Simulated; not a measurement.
# CrGe3: a trial structure relaxed, part 2 of 2

Aim: relax CrGe3 from this start, Cu3Au (L1_2) type (Pm-3m, No. 221), and see where it ends.

DFT PBE, scalar-relativistic, plane waves, PAW. Earlier steps stand in the parts before.

## Step 4: Relaxing cell and atoms

input.yaml

```yaml
crystal:
  lattice:
    - [4.1072410885, 0.0, 0.0]
    - [0.0, 4.1072410885, 0.0]
    - [0.0, 0.0, 4.1072410885]
  atoms:
    - { symbol: Cr, position: [0.0, 0.0, 0.0], spin: 3.77 }
    - { symbol: Ge, position: [0.0, 0.5, 0.5] }
    - { symbol: Ge, position: [0.5, 0.0, 0.5] }
    - { symbol: Ge, position: [0.5, 0.5, 0.0] }
basis:
  ecutwfc: 420
kpoints:
  mp_grid: { grid: [12, 12, 12] }
hamiltonian:
  xc: pbe
scf:
  occupations: { method: gaussian, width: 0.1 }
output:
  forces: true
  stress: true
  eigenvalues: true
  populations: true
magnetization:
  spin_polarized: true
relax:
  adjacent_minimum: "off"
  f_tol: 0.01
  max_steps: 80
  cell: { stress_tol: 0.05 }
```

Command:

```bash
$ dft run input.yaml --threads 1 --pin off --max-ram 2560MiB --backend cpu --events-out ev --progress --plain --runs-dir out
```

The log of the run:

```text
Warning: RAYON_NUM_THREADS=1 ignored (pool sized by the plan → 1); use --threads N
Engine: dft, aarch64-unknown-linux-gnu
Pseudopotentials: kind: paw
Pseudopotential: Cr, paw, valence charge 14, recommended cutoff 420 eV (normal), Cr.paw
Pseudopotential: Ge, paw, valence charge 14, recommended cutoff 420 eV (normal), Ge.paw
Functional definition: PBE
  parameter kappa = 0.804
  parameter beta = 0.06672455060314922
  exchange = pbe_x(kappa = kappa, mu = beta*pi^2/3)
  correlation = pbe_c(beta = beta)
Crystal: 4 atoms, lattice volume = 69.287 Å³
Basis set: ecut = 420 eV, 1357 PW (Γ), exchange–correlation on 60×60×60 points (8 copies of the dense FFT grid, shifted against one another)
Bands: 36, of which v1, the nominal top of the filled ones, is band 28 counted from 1 (27 counted from 0)
Symmetry: 48 space group operations
Space group: Pm-3m (ITA 221), of the structure as read, at distance tolerance 4.1e-5 Å
Magnetic group: BNS 221.92 (UNI 1594), of the structure as read, at distance tolerance 4.1e-5 Å
k-points: 84 of 1728
Non-local potential: Cr, projectors of the file, l = 0: 3, l = 1: 2, l = 2: 3, l = 3: 1
Non-local potential: Ge, projectors of the file, l = 0: 2, l = 1: 2, l = 2: 3, l = 3: 1
PAW form: soft (Blöchl's): semilocal exchange-correlation on the pseudo side does not see the compensation charge
PAW one-centre angular grid: Cr, 590 points (default); XC on 64 Gauss nodes
PAW one-centre angular grid: Ge, 590 points (default); XC on 64 Gauss nodes
Initial density: superposition of atomic densities (chi_scale 0.1, normalization cell)
Starting moments: Σ|m| = 3.77 μB on 1 of 4 sites
Initial wavefunctions: pseudopotential atomic-orbital guess
Functional: x = pbe(κ = 0.804, μ = 0.2195149727645171), c = pbe(β = 0.06672455060314922)
SCF iter   1: F=—  HF=-16261.746447 eV  |F-HF|=—  |Δ(HF+E_count)|=         —  Δρ=3.77e-2 (↑3.77e-2 ↓2.54e-2)  dr2=3.41e0  dr2_m=3.83e-2  M=3.493 μB ∫|m|=3.615 μB  β_m=0.30  ethr=3.10e-3  ⟨swp⟩=5.1  Hψ=20269  notcnv=0
Mixer restart at iter 1: flushing history
preconditioner: auto → Kerker (q_TF=auto, 2.633 Å⁻¹)  [metal: Δε(μ)=0.004 eV  Ē_g=20.076 eV  σ=0.100 eV  W_gap=0.02  n_scr=18 (ndim 8)  ℏωp=30.9 eV  f_vac=0.000  D(μ)=2.44/eV (n_scr^D=18)]
spin=Collinear: Kerker preconditioning applied to the charge; magnetization (m = ρ↑ − ρ↓) channel mixes plain (no charge-response kernel on spin).
SCF iter   2: F=—  HF=-16261.498289 eV  |F-HF|=—  |Δ(HF+E_count)|=   2.48e-1  Δρ=1.76e-2 (↑1.26e-2 ↓1.76e-2)  dr2=9.12e-1  dr2_m=1.05e-2  M=3.548 μB ∫|m|=3.705 μB  β_m=0.41  ethr=3.10e-3  ⟨swp⟩=2.0  Hψ=8767  notcnv=0  defer=299
SCF iter   3: F=—  HF=-16261.348434 eV  |F-HF|=—  |Δ(HF+E_count)|=   1.50e-1  Δρ=9.24e-3 (↑9.24e-3 ↓9.09e-3)  dr2=1.01e-1  dr2_m=2.88e-2  M=3.579 μB ∫|m|=3.802 μB  β_m=0.70  ethr=1.63e-3  ⟨swp⟩=2.0  Hψ=7616  notcnv=0  defer=303
SCF iter   4: F=—  HF=-16261.351059 eV  |F-HF|=—  |Δ(HF+E_count)|=         —  Δρ=8.38e-3 (↑8.38e-3 ↓1.78e-3)  dr2=4.07e-2  dr2_m=1.42e-2  M=3.648 μB ∫|m|=3.967 μB  β_m=0.70  ethr=1.80e-4  ⟨swp⟩=2.0  Hψ=12281  notcnv=0  defer=324
Mixer restart at iter 4: flushing history
SCF iter   5: F=—  HF=-16261.358520 eV  |F-HF|=—  |Δ(HF+E_count)|=   7.46e-3  Δρ=1.53e-3 (↑1.53e-3 ↓7.18e-4)  dr2=1.77e-3  dr2_m=2.27e-4  M=3.626 μB ∫|m|=3.944 μB  β_m=0.67  ethr=7.27e-5  ⟨swp⟩=2.0  Hψ=11612  notcnv=0  defer=324
SCF iter   6: F=—  HF=-16261.356464 eV  |F-HF|=—  |Δ(HF+E_count)|=   2.06e-3  Δρ=1.56e-3 (↑1.56e-3 ↓3.44e-4)  dr2=3.27e-3  dr2_m=3.50e-4  M=3.638 μB ∫|m|=3.962 μB  β_m=0.69  ethr=3.17e-6  ⟨swp⟩=2.0  Hψ=11613  notcnv=0  defer=330
SCF iter   7: F=—  HF=-16261.355914 eV  |F-HF|=—  |Δ(HF+E_count)|=   5.50e-4  Δρ=5.16e-4 (↑5.16e-4 ↓1.61e-4)  dr2=1.90e-4  dr2_m=3.19e-5  M=3.632 μB ∫|m|=3.955 μB  β_m=0.85  ethr=3.17e-6  ⟨swp⟩=2.0  Hψ=8929  notcnv=0  defer=329
SCF iter   8: F=—  HF=-16261.356020 eV  |F-HF|=—  |Δ(HF+E_count)|=   1.06e-4  Δρ=1.90e-4 (↑1.90e-4 ↓6.82e-5)  dr2=3.74e-5  dr2_m=3.59e-6  M=3.633 μB ∫|m|=3.956 μB  β_m=0.92  ethr=3.39e-7  ⟨swp⟩=2.0  Hψ=10560  notcnv=0  defer=328
SCF iter   9: F=—  HF=-16261.356028 eV  |F-HF|=—  |Δ(HF+E_count)|=   7.98e-6  Δρ=1.98e-5 (↑1.98e-5 ↓1.89e-5)  dr2=1.56e-6  dr2_m=1.07e-8  M=3.634 μB ∫|m|=3.957 μB  β_m=0.91  ethr=6.67e-8  ⟨swp⟩=2.0  Hψ=10231  notcnv=0  defer=329
SCF iter  10: F=—  HF=-16261.356028 eV  |F-HF|=—  |Δ(HF+E_count)|=   2.34e-7  Δρ=1.18e-5 (↑1.18e-5 ↓8.57e-6)  dr2=2.52e-7  dr2_m=7.56e-9  M=3.634 μB ∫|m|=3.957 μB  β_m=0.77  ethr=2.78e-9  ⟨swp⟩=2.0  Hψ=10349  notcnv=0  defer=329
SCF iter  11: F=—  HF=-16261.356028 eV  |F-HF|=—  |Δ(HF+E_count)|=   1.75e-7  Δρ=3.06e-6 (↑3.06e-6 ↓2.10e-6)  dr2=1.81e-8  dr2_m=8.14e-10  M=3.634 μB ∫|m|=3.957 μB  β_m=0.88  ethr=4.50e-10  ⟨swp⟩=2.0  Hψ=10089  notcnv=0  defer=329
SCF iter  12: F=-16261.356028 eV  HF=-16261.356028 eV  |F-HF|=2.17e-9  |Δ(HF+E_count)|=   2.13e-9  Δρ=1.27e-6 (↑1.27e-6 ↓3.79e-7)  dr2=2.50e-9  dr2_m=1.62e-10  M=3.634 μB ∫|m|=3.957 μB  ethr=3.23e-11  ⟨swp⟩=5.8  Hψ=21775  notcnv=0
SCF 1 converged in 12 iterations: F = -16261.356028 eV  dr2 = 2.50e-9
relax step   1: F+E_penalty+E_count = -16261.35602766 eV  Δ(F+E_penalty+E_count) = +0.000e0 eV  max|allowed force component| = 1.349e-28 eV/Å  Δτ_max = 0.0000 Å  P = +0.754 GPa  Ω = 69.287 Å³  (12 SCF iters, dr2 threshold 1.00e-7 eV, accepted)
[... 17 lines left out ...]
relax step   2: F+E_penalty+E_count = -16261.35701988 eV  Δ(F+E_penalty+E_count) = -9.922e-4 eV  max|allowed force component| = 6.705e-30 eV/Å  Δτ_max = 0.0000 Å  P = -0.358 GPa  Ω = 70.357 Å³  energy of the carried Pulay correction = -2.732e-4 eV  (9 SCF iters, dr2 threshold 4.00e-7 eV, accepted)
[... 13 lines left out ...]
relax step   3: F+E_penalty+E_count = -16261.35750729 eV  Δ(F+E_penalty+E_count) = -4.874e-4 eV  max|allowed force component| = 1.334e-29 eV/Å  Δτ_max = 0.0000 Å  P = -0.007 GPa  Ω = 70.009 Å³  energy of the carried Pulay correction = -1.848e-4 eV  (8 SCF iters, dr2 threshold 3.21e-7 eV, accepted)
[... 15 lines left out ...]
relax step   4: F+E_penalty+E_count = -16261.35769702 eV  Δ(F+E_penalty+E_count) = -1.897e-4 eV  max|allowed force component| = 3.721e-29 eV/Å  Δτ_max = 0.0000 Å  P = -0.006 GPa  Ω = 70.009 Å³  stress off target by 5.96e-3 GPa  SCF on the basis re-selected at this cell (its energy is not comparable with the rows above)  (10 SCF iters)
basis re-selected at this cell: Δ(F+E_penalty+E_count) = -1.897e-4 eV, ΔP = +0.001 GPa vs the last step (what re-selecting the basis moved, of the pressure what is left beyond the Pulay correction that the steps carried, after the strain that the cell walked since its last selection, with what the two solves' SCF thresholds leave and, on support functions, any second-order correction that the steps lacked; it is no measure of the basis error at this ecutwfc). This SCF's stress stands 5.96e-3 GPa from its target on what of the cell is left free (relax.cell.stress_tol is 5.00e-2 GPa) and its largest allowed force component is 3.72e-29 eV/Å (relax.f_tol is 1.00e-2 eV/Å): within both
SCF converged after 10 iterations
Magnetization: 3.6508 μB (29.8254 up, 26.1746 down)
Absolute magnetization: 3.9830 μB (∫|ρ↑−ρ↓|, with the PAW one-centre terms)
Spin contamination: 0.2338 ħ² per cell (⟨S²⟩ above its minimum at these occupations)
Per-site moments (μB) at R_I (Å): [(3.5125056907876333, 1.2021540681097995), (-0.028182302390530187, 1.2021540681097995), (-0.028182302390530704, 1.2021540681097995), (-0.028182302390530285, 1.2021540681097995)]
Free energy (F): -16261.357697 eV
Harris-Foulkes:  -16261.357697 eV  (|F-HF|=1.82e-12)
Internal energy: -16261.347571 eV  (E = F + TS)
E sigma→0 (E₀):  -16261.352634 eV
Entropy (-TS):   -0.010126 eV (-2.532 meV/atom)
Fermi energy:    12.382776 eV
--- Per-component energies (eV) ---
  E_band       = -523.748801
  E_kinetic    = 674.741449
  E_local      = -7754.978657  (includes V_loc(G=0)·N_el)
  E_nonlocal   = 1332.953017
  E_hartree    = 3381.902432
  E_xc         = -365.375300
  E_vxc        = -370.256888  (∫ρ·V_xc dr)
  E_paw        = -7251.266554  (= ΣΔE_a)
  E_vpaw       = -1170.013715  (= ΣTr[D̂ρ^β])
  E_aug_tail   = 0.001119  (compensation charges beyond the density's cutoff)
  E_ewald      = -6279.325077
  E_smearing   = -0.010126  (= −TS)
  E_closure    = -0.000000  (closes the sum)
  Σ components = -16261.357697   (vs F -16261.357697, Δ=0.00e0)
--- Forces (eV/Å), atoms counted from 1 ---
  atom   1  Cr    -0.00000000    -0.00000000    -0.00000000
  atom   2  Ge     0.00000000    -0.00000000    -0.00000000
  atom   3  Ge     0.00000000    -0.00000000    -0.00000000
  atom   4  Ge    -0.00000000     0.00000000    -0.00000000
  max |Σ_I F_I| component: 3.10e-29 eV/Å
--- Stress (GPa, compression-positive) ---
       -0.005956      -0.000000       0.000000
       -0.000000      -0.005956      -0.000000
        0.000000      -0.000000      -0.005956
  P = ⅓ Tr σ = -0.0060 GPa (-0.060 kbar)
--- Band table (eV; the first three rows and the last of 168) ---
  k-point 0 ↑: bands = ["-60.2599", "-31.6508", "-31.6508", "-31.6508", "-12.4346", "-12.4273", "-12.4273", "-12.4273", "-12.3321", "-12.3321", "-12.3125", "-12.3125", "-12.2940", "-12.2940", "-12.2940", "-12.2486", "-12.2486", "-12.2486", "-12.2250", "-0.5586", "6.5768", "6.5768", "8.6156", "8.6156", "8.6156", "10.9861", "10.9861", "10.9861", "11.6955", "11.6955", "12.9184", "15.2934", "15.2934", "15.2934", "17.6859", "17.6859"]
[... 3 lines left out ...]
--- Relaxed structure (3 steps of the walk, 3 accepted, 1 SCFs on fresh bases) ---
  F+E_penalty+E_count = -16261.35769702 eV   max|allowed force component| = 3.721e-29 eV/Å   (the final SCF, on the basis selected at the relaxed cell)
  cell:  # Å, volume = 70.0089 Å³
    - [4.1214608174130145, -2.2469182684517753e-34, 9.629649721936177e-35]
    - [-6.098778157226247e-34, 4.1214608174130145, -3.209883240645393e-35]
    - [-1.6049416203226966e-34, -3.209883240645393e-35, 4.1214608174130145]
  atoms:
    - { symbol: Cr, position: [1.4067325751433037e-33, -1.0159735264927318e-34, 9.378217167623389e-35] }
    - { symbol: Ge, position: [-6.877359256257467e-34, 0.49999999999999994, 0.49999999999999994] }
    - { symbol: Ge, position: [0.49999999999999994, 2.1100988627155026e-34, 0.49999999999999994] }
    - { symbol: Ge, position: [0.49999999999999994, 0.49999999999999994, -1.2504289556832372e-34] }
--- Löwdin populations: 4 sites ---
  site symbol       q [e]    m [muB]
     0     Cr     13.4498     3.7799
     1     Ge     14.1297    -0.0522
     2     Ge     14.1297    -0.0522
     3     Ge     14.1297    -0.0522
  spilling = 0.002875 (of n_electrons = 56.000000)
```

Run time: 2 min. Hardware: 1 thread of Arm Neoverse V2, shared host; peak memory 0.58 GiB.

Step by step:

```
step  E - E(step 1) (eV/cell)  largest force component (eV/Å)  pressure (GPa)  volume (Å³)
   1                   0.0000                          0.0000            0.75        69.29
   2                  -0.0010                          0.0000           -0.36        70.36
   3                  -0.0015                          0.0000           -0.01        70.01
   4                  -0.0017                          0.0000           -0.01        70.01
```

Step 1 is the start. Step 4 repeats the geometry before it on a plane-wave basis chosen anew for that cell, so its energy need not be comparable with the rows above.

|  | before | after | change |
| --- | --- | --- | --- |
| a (Å) | 4.107 | 4.121 | +0.3 % |
| b (Å) | 4.107 | 4.121 | +0.3 % |
| c (Å) | 4.107 | 4.121 | +0.3 % |
| volume (Å³/atom) | 17.32 | 17.50 | +1.0 % |
| shortest distance (Å) | 2.904 | 2.914 | +0.3 % |
| space group (0.01 Å) | Pm-3m | Pm-3m | same |

Forces and stress were held to the start's 48 operations: a distortion of lower symmetry was not tested.

Per atom:

```tsv
atom	moment in the atom's sphere (μB)	Löwdin electrons
Cr1	3.51	13.45
Ge2	-0.03	14.13
Ge3	-0.03	14.13
Ge4	-0.03	14.13
```

The Löwdin counts miss 0.16 of the 56 electrons, which the atomic orbitals do not span, so they are no charges.

## Step 5: A further run, with the input changed

input.yaml

```yaml
crystal:
  lattice:
    - [4.1214608174, 0.0, 0.0]
    - [0.0, 4.1214608174, 0.0]
    - [0.0, 0.0, 4.1214608174]
  atoms:
    - { symbol: Cr, position: [0.0, 0.0, 0.0], spin: 3.77 }
    - { symbol: Ge, position: [0.0, 0.5, 0.5] }
    - { symbol: Ge, position: [0.5, 0.0, 0.5] }
    - { symbol: Ge, position: [0.5, 0.5, 0.0] }
basis:
  ecutwfc: 420
kpoints:
  mp_grid: { grid: [12, 12, 12] }
hamiltonian:
  xc: pbe
scf:
  occupations: { method: gaussian, width: 0.1 }
  max_iter: 100
output:
  forces: true
  eigenvalues: true
  stress: true
magnetization:
  spin_polarized: true
  initial_magnetization: 40
```

Command:

```bash
$ dft run input.yaml --threads 1 --pin off --max-ram 2560MiB --backend cpu --events-out ev --progress --plain --runs-dir out
```

The log of the run, cut to the lines that bear on the results:

```text
Warning: where an SCF of this run starts from atoms to list the orders of its open shells, Ge (sites 1, 2, 3, from 0) starts with 2.00 μB on its 4p shell, in the place of the 12.08 μB that the deck gives it: its open shells can hold no more by Hund's first rule. To start from spheres of [...]
Warning: RAYON_NUM_THREADS=1 ignored (pool sized by the plan → 1); use --threads N
[...]
[... 4 set-up lines as earlier in the session ...]
[...]
Crystal: 4 atoms, lattice volume = 70.009 Å³
Basis set: ecut = 420 eV, 1357 PW (Γ), exchange–correlation on 60×60×60 points (8 copies of the dense FFT grid, shifted against one another)
Bands: 58, of which v1, the nominal top of the filled ones, is band 28 counted from 1 (27 counted from 0)
[... 2 set-up lines as earlier in the session ...]
[...]
SCF converged after 11 iterations
Magnetization: 3.6508 μB (29.8254 up, 26.1746 down)
Absolute magnetization: 3.9830 μB (∫|ρ↑−ρ↓|, with the PAW one-centre terms)
Spin contamination: 0.2338 ħ² per cell (⟨S²⟩ above its minimum at these occupations)
Per-site moments (μB) at R_I (Å): [(3.512513010334502, 1.202154068106004), (-0.02818278071666501, 1.202154068106004), (-0.028182780716665568, 1.202154068106004), (-0.028182780716664628, 1.202154068106004)]
Free energy (F): -16261.357697 eV
[...]
E sigma→0 (E₀):  -16261.352634 eV
Entropy (-TS):   -0.010126 eV (-2.532 meV/atom)
Fermi energy:    12.382770 eV
[...]
--- Forces (eV/Å), atoms counted from 1 ---
  atom   1  Cr    -0.00000000     0.00000000     0.00000000
  atom   2  Ge     0.00000000    -0.00000000     0.00000000
  atom   3  Ge     0.00000000    -0.00000000     0.00000000
  atom   4  Ge    -0.00000000    -0.00000000     0.00000000
[...]
--- Stress (GPa, compression-positive) ---
       -0.005942      -0.000000       0.000000
       -0.000000      -0.005942       0.000000
        0.000000       0.000000      -0.005942
  P = ⅓ Tr σ = -0.0059 GPa (-0.059 kbar)
--- Band table (eV; the first three rows and the last of 168) ---
[...]
```

Run time: 46 s. Hardware: 1 thread of Arm Neoverse V2, shared host; peak memory 0.68 GiB.

## Step 6: Can this result be trusted?

The run converged and reported no error, with warnings (given moment on shells, seeded moment not kept). Its log warns: «where an SCF of this run starts from atoms to list the orders of its open shells, Ge (sites 1, 2, 3, from 0) starts with 2.00 μB on its 4p shell ...»

Look at the input: magnetization.initial_magnetization is 40. The risk: unrealistic starting moment. The run ends with a total moment of 3.65 μB. Here it did no harm, as the sound run's energy shows (within 1 meV an atom).

The way back: delete magnetization.initial_magnetization (the default then holds).

```tsv
run	ending	energy change	pressure (GPa)	gap (eV)	abs. moment (μB)	force (eV/Å)	cycles	time
step 4	converged	0	0.0	0.00	3.98	0.00	-	2 min
altered	converged	0.0 meV/atom	0.0	0.00	3.98	0.00	11	46 s
```

The changed input (spin start) leaves the energy the same to the digits printed.

## Step 7: Results

The summary covers parts 1 to 2. Changes of volume or cell count from the first structure of part 1.

Formation energies count from the elements, computed with the same settings in runs not shown here.

| quantity | value |
| --- | --- |
| cell | a = 4.121 Å, b = 4.121 Å, c = 4.121 Å, α = 90.00°, β = 90.00°, γ = 90.00° |
| space group | Pm-3m (No. 221) |
| volume | 17.50 Å³/atom |
| gap on the mesh | none (metal) |
| formation energy from the elements | +0.335 eV/atom |
| largest moment | 3.51 μB |

**Reading.** The space group stayed Pm-3m, and from the first guess the volume went from 15.87 to 17.50 Å³/atom. The formation energy of +0.33 eV/atom is positive, so the elements lie lower than this structure; another structure of the compound can lie lower.
